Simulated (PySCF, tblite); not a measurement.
**C4H5GeS radical: geometry, infrared bands and EPR parameters**

What infrared bands and EPR parameters should C4H5GeS radical (`C#C/[C]([GeH3])=C/[S]`) show?

Programs: tblite 0.8.0 and PySCF 2.14.0, with density-fitted response routines of our own. Each step states its level of theory. These are calculated values for one molecule in the gas phase, unless marked as measured. Atoms count from 0, in the outputs and in this text.

### Step 1. The molecule as given

11 atoms, charge 0, multiplicity 2; geometry from: force field or distance geometry start.

Bonds of the start (Å): C0–C1 1.21, C1–C2 1.44, C2–Ge3 1.94, C2–C4 1.33, C4–S5 1.81, C0–H6 1.06, Ge3–H7 1.55, Ge3–H8 1.56, Ge3–H9 1.55, C4–H10 1.09.

### Step 2. Geometry optimisation with GFN2-xTB

Job settings and geometry (Å):

```
{"job": {"kind": "relax", "xc": "GFN2-xTB", "basis": "xTB"}, "charge": 0, "multiplicity": 2}
C      1.925000     1.529500    -0.984700
C      1.124800     0.719000    -0.586500
C      0.199300    -0.264000    -0.087100
Ge    -1.444100     0.394700     0.695800
C      0.471300    -1.564800    -0.194900
S     -0.644700    -2.866100     0.373700
H      2.607500     2.253500    -1.344800
H     -1.450100     1.941800     0.681600
H     -1.526600    -0.108100     2.172500
H     -2.658900    -0.154900    -0.092700
H      1.402000    -1.878000    -0.658900
```

Started as:

```
$ OMP_NUM_THREADS=1 python probes_run.py task.json out
```

This one command runs all jobs of the session in turn.

The program printed:

```text
step      E/eV     max force
  0    -438.96769    2.331
  1    -439.12819    1.738
  2    -439.16448    3.144
  3    -439.22667    1.334
  4    -439.24813    0.450
  5    -439.26091    0.238
  6    -439.26768    0.152
  7    -439.26889    0.146
  8    -439.27088    0.144
  9    -439.27251    0.158
 10    -439.27439    0.143
 11    -439.27536    0.091
 12    -439.27596    0.073
 13    -439.27652    0.100
 14    -439.27719    0.096
 15    -439.27783    0.094
 16    -439.27832    0.068
 17    -439.27862    0.047
 18    -439.27882    0.048
 19    -439.27902    0.048
 20    -439.27928    0.047
 21    -439.27958    0.062
 22    -439.27984    0.049
 23    -439.27999    0.032
 24    -439.28009    0.029
 25    -439.28019    0.029
 26    -439.28028    0.029
 27    -439.28033    0.014
 28    -439.28035    0.015
 29    -439.28037    0.017
 30    -439.28039    0.016
 31    -439.28042    0.015
 32    -439.28043    0.008
```

Step by step:

| step | energy from step 0 (eV) | largest force (eV/Å) |
| --- | --- | --- |
| 0 | 0.0000 | 2.3311 |
| 1 | -0.1605 | 1.7375 |
| 2 | -0.1968 | 3.1444 |
| 3 | -0.2590 | 1.3338 |
| 4 | -0.2804 | 0.4499 |
| 5 | -0.2932 | 0.2379 |
| 6 | -0.3000 | 0.1523 |
| 7 | -0.3012 | 0.1459 |
| 8 | -0.3032 | 0.1442 |
| 9 | -0.3048 | 0.1581 |
| 10 | -0.3067 | 0.1429 |
| 11 | -0.3077 | 0.0912 |
| 12 | -0.3083 | 0.0728 |
| 13 | -0.3088 | 0.0995 |
| 14 | -0.3095 | 0.0957 |
| 15 | -0.3101 | 0.0939 |
| 16 | -0.3106 | 0.0683 |
| 17 | -0.3109 | 0.0469 |
| 18 | -0.3111 | 0.0482 |
| 19 | -0.3113 | 0.0479 |
| 20 | -0.3116 | 0.0470 |
| 21 | -0.3119 | 0.0622 |
| 22 | -0.3121 | 0.0489 |
| 23 | -0.3123 | 0.0318 |
| 24 | -0.3124 | 0.0287 |
| 25 | -0.3125 | 0.0293 |
| 26 | -0.3126 | 0.0287 |
| 27 | -0.3126 | 0.0142 |
| 28 | -0.3127 | 0.0147 |
| 29 | -0.3127 | 0.0166 |
| 30 | -0.3127 | 0.0160 |
| 31 | -0.3127 | 0.0152 |
| 32 | -0.3127 | 0.0076 |

Close pairs (by a distance rule), those that changed most:

| bond | before (Å) | after (Å) | change (Å) |
| --- | --- | --- | --- |
| C4–S5 | 1.806 | 1.682 | -0.124 |
| Ge3–H8 | 1.562 | 1.490 | -0.072 |
| Ge3–H9 | 1.549 | 1.491 | -0.058 |
| Ge3–H7 | 1.547 | 1.496 | -0.051 |
| C1–C2 | 1.440 | 1.391 | -0.049 |
| C2–C4 | 1.333 | 1.367 | +0.034 |
| C2–Ge3 | 1.936 | 1.966 | +0.030 |
| C0–H6 | 1.058 | 1.050 | -0.008 |

The final coordinates are the input of the step that follows.

### Step 3. Harmonic vibrations with GFN2-xTB

Job settings and geometry (Å):

```
{"job": {"kind": "ir", "xc": "GFN2-xTB", "basis": "xTB"}, "charge": 0, "multiplicity": 2}
C      1.919479     1.541789    -0.987472
C      1.150810     0.699896    -0.588092
C      0.229304    -0.225837    -0.111022
Ge    -1.456138     0.360508     0.713175
C      0.465205    -1.569688    -0.199760
S     -0.653350    -2.685523     0.378576
H      2.597805     2.261455    -1.339474
H     -1.474220     1.856313     0.691222
H     -1.531289    -0.115566     2.123487
H     -2.616571    -0.160565    -0.063827
H      1.374388    -1.960112    -0.642777
```

The program printed:

```text
mode    cm-1     km/mol
  1     108.0      0.20
  2     112.9      0.32
  3     113.0      4.20
  4     166.0      0.38
  5     252.0      1.86
  6     357.6      6.11
  7     376.7      0.66
  8     388.5      2.05
  9     487.7      7.98
 10     536.1    107.56
 11     545.1     83.52
 12     619.1      1.40
 13     646.7     19.55
 14     752.5    336.16
 15     790.4      7.77
 16     835.2     82.25
 17     845.8     93.52
 18     902.7      0.04
 19    1108.7      8.06
 20    1206.0      1.44
 21    1403.2      9.75
 22    2006.0    117.97
 23    2084.8    306.00
 24    2099.8    352.79
 25    2173.0     65.39
 26    3009.3     18.99
 27    3384.1     11.12
```

The strongest bands and the atoms that carry them (share of the mass-weighted mode):

| cm⁻¹ | km/mol | atoms |
| --- | --- | --- |
| 536 | 107.6 | H8 26 %, H9 26 %, C2 21 % |
| 545 | 83.5 | H7 34 %, H9 16 %, H8 15 %, C4 10 % |
| 752 | 336.2 | H7 33 %, H9 32 %, H8 32 % |
| 835 | 82.2 | H8 43 %, H9 42 %, H7 14 % |
| 846 | 93.5 | H7 53 %, H9 23 %, H8 23 % |
| 2006 | 118.0 | H7 49 %, H9 26 %, H8 25 % |
| 2085 | 306.0 | H7 50 %, H9 27 %, H8 22 % |
| 2100 | 352.8 | H8 52 %, H9 46 % |

### Step 4. g tensor and hyperfine couplings: B3LYP/def2-TZVP-core+pcH-1

Same as in step 3 but for these lines:

```diff
@@ -1,2 +1,2 @@
-{"job": {"kind": "ir", "xc": "GFN2-xTB", "basis": "xTB"}, "charge": 0, "multiplicity": 2}
+{"job": {"kind": "epr", "basis": "pcH-1"}, "charge": 0, "multiplicity": 2}
 C      1.919479     1.541789    -0.987472
```

Method: UKS B3LYP, def2-TZVP-core on Ge, pcH-1 on C H S, non-relativistic, mean-field spin-orbit, GIAO.

The program printed:

```text
UKS, coarse grid
  cycle   1  E = -2630.49834786  |g| = 1.33e+00
  cycle   2  E = -2630.47416881  |g| = 8.46e-01
  cycle   3  E = -2630.54914606  |g| = 3.73e-01
  cycle   4  E = -2630.56949482  |g| = 1.43e-01
  cycle   5  E = -2630.58038212  |g| = 2.55e-02
  cycle   6  E = -2630.58063820  |g| = 1.36e-02
  cycle   7  E = -2630.58075299  |g| = 5.45e-03
  cycle   8  E = -2630.58078567  |g| = 2.19e-03
  cycle   9  E = -2630.58079256  |g| = 8.36e-04
UKS, final grid
  cycle   1  E = -2630.58080362  |g| = 9.59e-04
  cycle   2  E = -2630.58080333  |g| = 1.33e-03
  cycle   3  E = -2630.58080423  |g| = 1.66e-04
  cycle   4  E = -2630.58080426  |g| = 1.88e-04
  cycle   5  E = -2630.58080430  |g| = 7.93e-05
  cycle   6  E = -2630.58080431  |g| = 4.14e-05
  cycle   7  E = -2630.58080431  |g| = 1.07e-05
E = -2630.58080431 Eh   <S^2> = 0.7789 (exact 0.7500)
g shifts (ppm)      1          2          3
  rmc          -192       -192       -192
  gc            -13         38         38
  oz_so          72       8744      96156
  total        -134       8591      96002
hyperfine (MHz)  atom isotope    a_iso     a_fc   dipolar eigenvalues
    0   13C      24.88      24.94    -26.01    -19.86     45.87
    1   13C     -37.11     -37.12    -12.07     -0.83     12.90
    2   13C      38.18      38.70    -33.73    -32.81     66.55
    3  73Ge       7.62       7.73     -0.63     -0.50      1.13
    4   13C     -31.60     -32.17    -18.59      7.69     10.90
    5   33S      18.79      12.12    -54.82    -53.74    108.56
    6    1H     -24.25     -24.24    -11.45     -1.37     12.82
    7    1H      -2.06      -2.05     -1.33     -0.96      2.29
    8    1H      11.78      11.82     -2.02     -0.66      2.68
    9    1H      11.80      11.84     -2.02     -0.66      2.68
   10    1H       6.73       6.54     -3.52     -1.27      4.79
```

Wall time 2.3 min (1 thread of Arm Neoverse V1, shared host); peak memory 1.1 GiB.

Principal g values 2.00219, 2.01091, 2.09832; g(iso) = 2.03714, against 2.00232 for a free electron.

Hyperfine couplings; where a row names several nuclei, a(iso) is their mean (it holds for fast rotation or exchange) and the dipolar term the largest among them:

| nuclei | isotope | a(iso) (MHz) | a(iso) (G, at g = 2.0023) | largest dipolar term (MHz) |
| --- | --- | --- | --- | --- |
| C2 | 13C | 38.2 | 13.6 | 66.5 |
| C1 | 13C | -37.1 | -13.2 | 12.9 |
| C4 | 13C | -31.6 | -11.3 | -18.6 |
| C0 | 13C | 24.9 | 8.9 | 45.9 |
| H6 | 1H | -24.2 | -8.7 | 12.8 |
| S5 | 33S | 18.8 | 6.7 | 108.6 |
| Ge3 | 73Ge | 7.6 | 2.7 | 1.1 |
| H7, H8, H9 | 1H | 7.2 | 2.6 | 2.7 |
| H10 | 1H | 6.7 | 2.4 | 4.8 |

Mulliken spin populations:

| atom | value (e) |
| --- | --- |
| C0 | 0.32 |
| C1 | -0.16 |
| C2 | 0.43 |
| Ge3 | -0.03 |
| C4 | -0.18 |
| S5 | 0.61 |
| H6 | -0.01 |
| H7 | 0.00 |
| H8 | 0.01 |
| H9 | 0.01 |
| H10 | 0.00 |

In first order the couplings over 0.8 MHz of 1H give 16 distinct lines over 18.7 G, if the averaged nuclei exchange fast.

The fields below are evaluated on a grid from the run's orbitals.

ELF in a plane through or near 9 of the atoms.

Ten even steps from ' ' (0.00) to '@' (1.00):
```
                                                        
                                                        
                      ::==--                            
                    **@@@@@@%%::                        
                  ..%%@@@@@@@@==                        
                  ::**@@@@@@@@..      ..                
                ..::....##@@==    ::====--====::        
              ..::..**##::--    ::**##**##@@@@%%--      
              ..--..**##::==----++%%%%::%%@@@@@@##      
                ..::....**@@**%%--::%%--++@@@@@@==      
                    ..::##==++%%==..%%##**##**==        
            ::**%%##==..==%%**++++**####**--..          
          ..++%%@@**++##++==**::    ::==--..            
          ..==%%##**--##**==%%%%--    ..                
            --####::::**++##@@@@@@--                    
            ::**%%@@%%##..--@@@@@@++                    
            ..++%%@@@@##..  ++%%**..                    
              ::==****==                                
                ..::::                                  
                                                        
```
The map spans 12.5 Å across and 10.1 Å up, centred on the molecule. Atoms in the plane (x, y in Å): C0 (2.6, 0.4), C1 (1.5, 0.0), C2 (0.1, -0.3), Ge3 (-1.3, 1.1), C4 (-0.3, -1.6), S5 (-1.9, -2.1), H6 (3.6, 0.7), H7 (-0.6, 2.4), H10 (0.5, -2.4).

On the surface of density 0.002 e/bohr³ the electrostatic potential runs from -0.89 V near S5 to 1.78 V near H6.

The spin density lies nearest to S5 41 %; C2 23 %; C0 17 %; C1, C4 about 7 % each (beta excess).

### Step 5. Results

| quantity | value |
| --- | --- |
| strongest single infrared mode (GFN2-xTB) | 2100 cm⁻¹, 353 km/mol |
| zero-point energy (GFN2-xTB) | 39.0 kcal/mol |
| g(iso) (B3LYP) | 2.03714 |
| ⟨S²⟩ | 0.779 (exact 0.75) |
| largest a(iso) (averaged by class) | 13C on C2, 38.2 MHz |
| surface potential, least and greatest | -0.89 V and 1.78 V |

**Reading.** The optimisation took 32 steps and gained 0.313 eV; among the close pairs (by a distance rule), C4–S5 changed most, from 1.806 to 1.682 Å. No mode is imaginary among the 27: a minimum at this level. The strongest single mode, at 2100 cm⁻¹, moves mainly H8 and H9. Unscaled tight-binding wavenumbers are off by several per cent, some by more. Its intensities can rank the bands wrongly. The largest spin populations lie on S5 (0.61 e), C2 (0.43 e). The isotropic g lies 34.8 ppt above the free-electron value. The hyperfine terms hold no scalar relativity, which the heavier nuclei need.
